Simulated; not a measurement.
# TiSb: a trial structure relaxed, part 2 of 2

Aim: relax a trial structure of TiSb and see where it ends.

DFT PBE, scalar-relativistic, plane waves, PAW. Earlier steps stand in the parts before.

## 4. Spin check on a coarse mesh

input.yaml

```yaml
crystal:
  lattice:
    - [3.7976847667, -2.935e-07, 0.0]
    - [-1.8988421291, 3.2888916303, 0.0]
    - [0.0, 0.0, 27.27823296]
  atoms:
    - { symbol: Ti, position: [0.6666666667, 0.3333333333, 0.3205510863], spin: 1.0 }
    - { symbol: Sb, position: [0.3333333333, 0.6666666667, 0.2659971708] }
  periodic: [true, true, false]
basis:
  ecutwfc: 420
kpoints:
  mp_grid: { grid: [6, 6, 1] }
hamiltonian:
  xc: pbe
scf:
  occupations: { method: gaussian, width: 0.1 }
  lower_state_search: "off"
output:
  forces: true
  stress: true
  eigenvalues: true
  populations: true
magnetization:
  spin_polarized: true
```

Started as:

```bash
dft run input.yaml --threads 1 --pin off --max-ram 2048MiB --backend cpu --events-out ev --progress --plain --runs-dir out
```

Standard output, shortened:

```text
[...]
SCF converged after 17 iterations
Magnetization: 1.0000 μB (14.0000 up, 13.0000 down)
Absolute magnetization: 1.3515 μB (∫|ρ↑−ρ↓|, with the PAW one-centre terms)
Spin contamination: 0.0328 ħ² per cell (⟨S²⟩ above its minimum at these occupations)
Per-site moments (μB) at R_I (Å): [(0.6982187553353612, 1.0930871662614159), (-0.08513056751400319, 1.0930871662614159)]
Free energy (F): -8982.607836 eV
[...]
E sigma→0 (E₀):  -8982.607277 eV
Entropy (-TS):   -0.001117 eV (-0.559 meV/atom)
Fermi energy:    -3.803881 eV
[...]
--- Forces (eV/Å), atoms counted from 1 ---
  atom   1  Ti     0.00000000     0.00000000     0.03640491
  atom   2  Sb     0.00000000     0.00000000    -0.03640987
[...]
--- 2D stress c σ (N/m, compression-positive) ---
        0.293583       0.000000       0.000000
        0.000000       0.293583       0.000000
        0.000000       0.000000       0.000000
  P = ½ c Tr σ = 0.2936 N/m
--- Band table (eV; the first three rows and the last of 14) ---
  k-point 0 ↑: bands = ["-61.4238", "-37.8287", "-37.6510", "-37.6510", "-32.0334", "-32.0334", "-32.0244", "-32.0085", "-32.0085", "-13.6485", "-7.2119", "-4.6796", "-4.6796", "-4.2818", "-3.4083", "-3.4083", "-2.6792", "-0.8387"]
[...]
--- Löwdin populations: 2 sites ---
  site symbol       q [e]    m [muB]
     0     Ti     11.5609     1.1309
     1     Sb     15.2582    -0.2176
  spilling = 0.006701 (of n_electrons = 27.000000)
```

It took 21 s on 1 thread of Intel Xeon Platinum 8259CL at 2.50GHz (Skylake/Cascade Lake), shared host; peak memory 0.56 GiB.

Per atom:

| atom | moment in the atom's sphere (μB) | Löwdin electrons |
| --- | --- | --- |
| Ti1 | 0.70 | 11.56 |
| Sb2 | -0.09 | 15.26 |

The Löwdin counts miss 0.18 of the 27 electrons, which the atomic orbitals do not span, so they are no charges.

The same cell is solved with trial moments on Ti. The largest site moment that stays is 0.70 μB and the cell's total 1.00 μB. The workflow keeps spin only above 0.25 μB on a site, so spin is kept from here on.

## 5. Final relaxation

The end of the coarse run is the new start.

input.yaml

```yaml
crystal:
  lattice:
    - [3.7976847667, -2.935e-07, 0.0]
    - [-1.8988421291, 3.2888916303, 0.0]
    - [0.0, 0.0, 27.27823296]
  atoms:
    - { symbol: Ti, position: [0.6666666667, 0.3333333333, 0.3205510863], spin: 0.77 }
    - { symbol: Sb, position: [0.3333333333, 0.6666666667, 0.2659971708] }
  periodic: [true, true, false]
basis:
  ecutwfc: 420
kpoints:
  mp_grid: { grid: [18, 18, 1] }
hamiltonian:
  xc: pbe
scf:
  occupations: { method: gaussian, width: 0.1 }
output:
  forces: true
  stress: true
  eigenvalues: true
  populations: true
  write_density: true
  write_potential: true
  elf: true
  volumetric_format: npy
magnetization:
  spin_polarized: true
relax:
  adjacent_minimum: "off"
  f_tol: 0.01
  max_steps: 80
  cell: { stress_2d_tol: 0.02 }
```

Started as:

```bash
dft run input.yaml --threads 1 --pin off --max-ram 2048MiB --backend cpu --events-out ev --progress --plain --runs-dir out
```

Standard output, shortened:

```text
Warning: RAYON_NUM_THREADS=1 ignored (pool sized by the plan → 1); use --threads N
[...]
[... 4 set-up lines as earlier in the session ...]
[...]
Crystal: 2 atoms, lattice volume = 340.710 Å³
Basis set: ecut = 420 eV, 6667 PW (Γ), exchange–correlation on 54×54×384 points (8 copies of the dense FFT grid, shifted against one another)
Bands: 18, of which v1, the nominal top of the filled ones, is band 14 counted from 1 (13 counted from 0)
[... 1 set-up line as earlier in the session ...]
Space group: P3m1 (ITA 156), of the structure as read, at distance tolerance 7.0e-5 Å
Magnetic group: BNS 156.49 (UNI 1279), of the structure as read, at distance tolerance 7.0e-5 Å
k-points: 37 of 324 (time reversal used)
[...]
Starting moments: Σ|m| = 0.77 μB on 1 of 2 sites
[...]
WARN: The output density's exchange-correlation potential varies sharply where the density is thin. Do not read a vacuum level from v_tot or v_xc, or from such a field of the output density. On a cell that repeats whose density bears no net charge and no dipole along the vacuum's axis use [...]
       -0.000000       0.013869      -0.000000
       -0.000000      -0.000000       0.000000
  P = ½ c Tr σ = 0.0139 N/m
--- Band table (eV; the first three rows and the last of 74) ---
  k-point 0 ↑: bands = ["-61.4772", "-37.8785", "-37.7042", "-37.7042", "-32.0442", "-32.0442", "-32.0351", "-32.0187", "-32.0187", "-13.6070", "-7.1689", "-4.7423", "-4.7423", "-4.2873", "-3.4536", "-3.4536", "-2.6378", "-0.8430"]
[...]
--- Relaxed structure (4 steps of the walk, 4 accepted, 1 SCFs on fresh bases) ---
  F+E_penalty+E_count = -8982.61278849 eV   max|allowed force component| = 4.752e-4 eV/Å   (the final SCF, on the basis selected at the relaxed cell)
  cell:  # Å, volume = 345.7948 Å³
    - [3.825919486477082, -2.957237031566663e-7, 2.4550356216064253e-129]
    - [-1.9129594871343014, 3.3133436159849188, 9.968172201613259e-129]
    - [1.7634181082067018e-128, 9.285762006814154e-128, 27.27823296]
  atoms:
    - { symbol: Ti, position: [0.6666666666666666, 0.33333333333333337, 0.3202766558099236] }
    - { symbol: Sb, position: [0.3333333333333333, 0.6666666666666667, 0.2662716012900766] }
--- Löwdin populations: 2 sites ---
  site symbol       q [e]    m [muB]
     0     Ti     11.5524     1.1325
     1     Sb     15.2682    -0.2177
  spilling = 0.006645 (of n_electrons = 27.000000)
```

Wall time 7.1 min (1 thread of Intel Xeon Platinum 8259CL at 2.50GHz (Skylake/Cascade Lake), shared host); peak memory 0.87 GiB.

Relaxation path:

| step | energy from step 1 (eV/cell) | largest force component (eV/Å) | area (Å²) |
| --- | --- | --- | --- |
| 1 | 0.0000 | 0.0428 | 12.490 |
| 2 | -0.0005 | 0.0535 | 12.561 |
| 3 | -0.0010 | 0.0219 | 12.612 |
| 4 | -0.0012 | 0.0005 | 12.677 |
| 5 | -0.0013 | 0.0005 | 12.677 |

Step 1 is the start. The plane-wave basis is chosen anew at step 5, where the geometry repeats and the energy can jump.

|  | before | after |
| --- | --- | --- |
| a (Å) | 3.798 | 3.826 |
| b (Å) | 3.798 | 3.826 |
| γ (°) | 120.0 | 120.0 |
| area (Å²/atom) | 6.25 | 6.34 |
| thickness between outermost nuclei (Å) | 1.49 | 1.47 |
| shortest distance (Å) | 2.650 | 2.655 |
| layer group | p3m1 (No. 69) | p3m1 (No. 69) |

By site:

| atom | moment in the atom's sphere (μB) | Löwdin electrons |
| --- | --- | --- |
| Ti1 | 0.70 | 11.55 |
| Sb2 | -0.09 | 15.27 |

The Löwdin counts miss 0.18 of the 27 electrons, which the atomic orbitals do not span, so they are no charges.

Density in a lattice plane of the grid's cell (edges 3.83 and 27.28 Å, at 0.333 of the third edge), which holds Ti.

Ten even steps from '0' (0.00 e/Å³) to '9' (3.98 e/Å³):
```
000000
000000
000000
000000
000000
000000
000000
000000
000000
000000
000000
000000
000020
000292
000000
000000
000000
000000
000000
000000
```
Columns run along the first of these edges and rows up along the second, over one cell in 6 and 20 even steps from the bottom left corner. Atoms in the plane (fractional): Ti at (0.67, 0.32).

ELF in the same plane.

Ten even steps from ' ' (0.00) to '@' (0.60):
```
            
            
            
            
            
            
            
            
            
            
            
--==--......
::##::--##--
##@@**++@@++
@@%%@@**::**
--++--      
            
            
            
            
```
Columns run along the first of these edges and rows up along the second, over one cell in 6 and 20 even steps from the bottom left corner. Atoms in the plane (fractional): Ti at (0.67, 0.32).

Both are smooth fields of the valence electrons: close to the nuclei they are not physical.

Spin density (up less down) in a lattice plane of the grid's cell (edges 3.83 and 27.28 Å, at 0.333 of the third edge), which holds Ti.

Ten even steps from ' ' (-0.01 e/Å³) to '@' (0.23 e/Å³):
```
            
            
            
            
            
            
            
            
            
            
            
            
......::==::
      --@@--
            
            
            
            
            
            
```
Columns run along the first of these edges and rows up along the second, over one cell in 6 and 20 even steps from the bottom left corner. Atoms in the plane (fractional): Ti at (0.67, 0.32).

The highest ELF values outside the cores: 0.75 beside Sb, off the lines to its neighbours, 1.5 Å from Sb; 0.63 on the Sb–Ti line, 1.3 Å from Sb.

## 6. Results

This closing draws on all 2 parts. Changes of volume or cell count from the first structure of part 1.

| quantity | value |
| --- | --- |
| symmetry at the end (tolerance 0.02 Å) | layer group p3m1 (No. 69) |
| relaxed cell | a = 3.826 Å, b = 3.826 Å, γ = 120.0° |
| area | 6.34 Å²/atom |
| thickness between outermost nuclei | 1.47 Å |
| energy over the elements | +0.77 eV/atom |
| gap on the mesh | 0.29 eV |
| total moment | 1.00 μB/cell |

**Reading.** The layer group p3m1 (No. 69) is kept, and the area per atom shrinks by 29.5 % from the first guess. With a positive formation energy it can't be a ground state. No finished test with a distortion of lower symmetry is shown, so the end may be a saddle point. These runs have no spin-orbit coupling; with Sb it would split and shift bands. Other magnetic orders were not searched.
